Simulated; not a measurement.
# Hf2Pb: the cost of one run

Method: DFT r2SCAN, scalar-relativistic, plane waves, PAW.

1 further run of the same task is left out (set aside as unsound or not needed).

## Step 1: The starting structure

The structure is tetragonal, space group I4/mcm (No. 140). Conventional cell: a = 6.560 Å, b = 6.560 Å, c = 5.168 Å, α = 90.00°, β = 90.00°, γ = 90.00°. Around Hf (site symmetry m2m) lie 4 Si at 2.79 Å and 3 Hf at 2.90 to 3.11 Å. Around Si (site symmetry 422) lie 2 Si at 2.58 Å and 8 Hf at 2.79 Å.

As a file:

```
Hf Si
1.0
    -3.27980    3.27980    2.58382
     3.27980   -3.27980    2.58382
     3.27980    3.27980   -2.58382
Hf Si
4 2
Cartesian
  1.0269 2.2529 2.5838
  2.2529 -1.0269 2.5838
  2.2529 1.0269 0.0000
  1.0269 4.3067 0.0000
  0.0000 0.0000 3.8757
  0.0000 0.0000 1.2919
```

It goes back to an entry of the Materials Project, which need not be the stable form.

This cell was relaxed beforehand with the same method: volume 18.53 Å³/atom, gap on the mesh none (metal).

## Step 2: Si → Pb: the starting cell

The start of Hf2Pb: fractional positions of relaxed Hf2Si, cell scaled by 1.052, a guess from tabulated radii.

## Step 3: Quick check of gap, pressure and forces (Hf2Pb)

input.yaml

```yaml
crystal:
  lattice:
    - [-3.4500462764, 3.4500462764, 2.7179348165]
    - [3.4500462764, -3.4500462764, 2.7179348165]
    - [3.4500462764, 3.4500462764, -2.7179348165]
  atoms:
    - { symbol: Hf, position: [0.8434478117, 0.6565521883, 0.5] }
    - { symbol: Hf, position: [0.3434478117, 0.8434478117, 0.1868956233] }
    - { symbol: Hf, position: [0.1565521883, 0.3434478117, 0.5] }
    - { symbol: Hf, position: [0.6565521883, 0.1565521883, 0.8131043767] }
    - { symbol: Pb, position: [0.75, 0.75, 0.0] }
    - { symbol: Pb, position: [0.25, 0.25, 0.0] }
basis:
  ecutwfc: 500
kpoints:
  mp_grid: { grid: [4, 4, 4] }
hamiltonian:
  xc: r2scan
scf:
  occupations: { method: gaussian, width: 0.1 }
output:
  forces: true
  stress: true
  eigenvalues: true
```

The run is started by

```bash
$ dft run input.yaml --threads 1 --pin off --max-ram 2560MiB --backend cpu --events-out ev --progress --plain --runs-dir out
```

What time and memory should one allow on 1 thread of Intel Xeon at 2.50GHz (Skylake/Cascade Lake), shared host?

About 37 s, with a peak of 0.89 GiB.
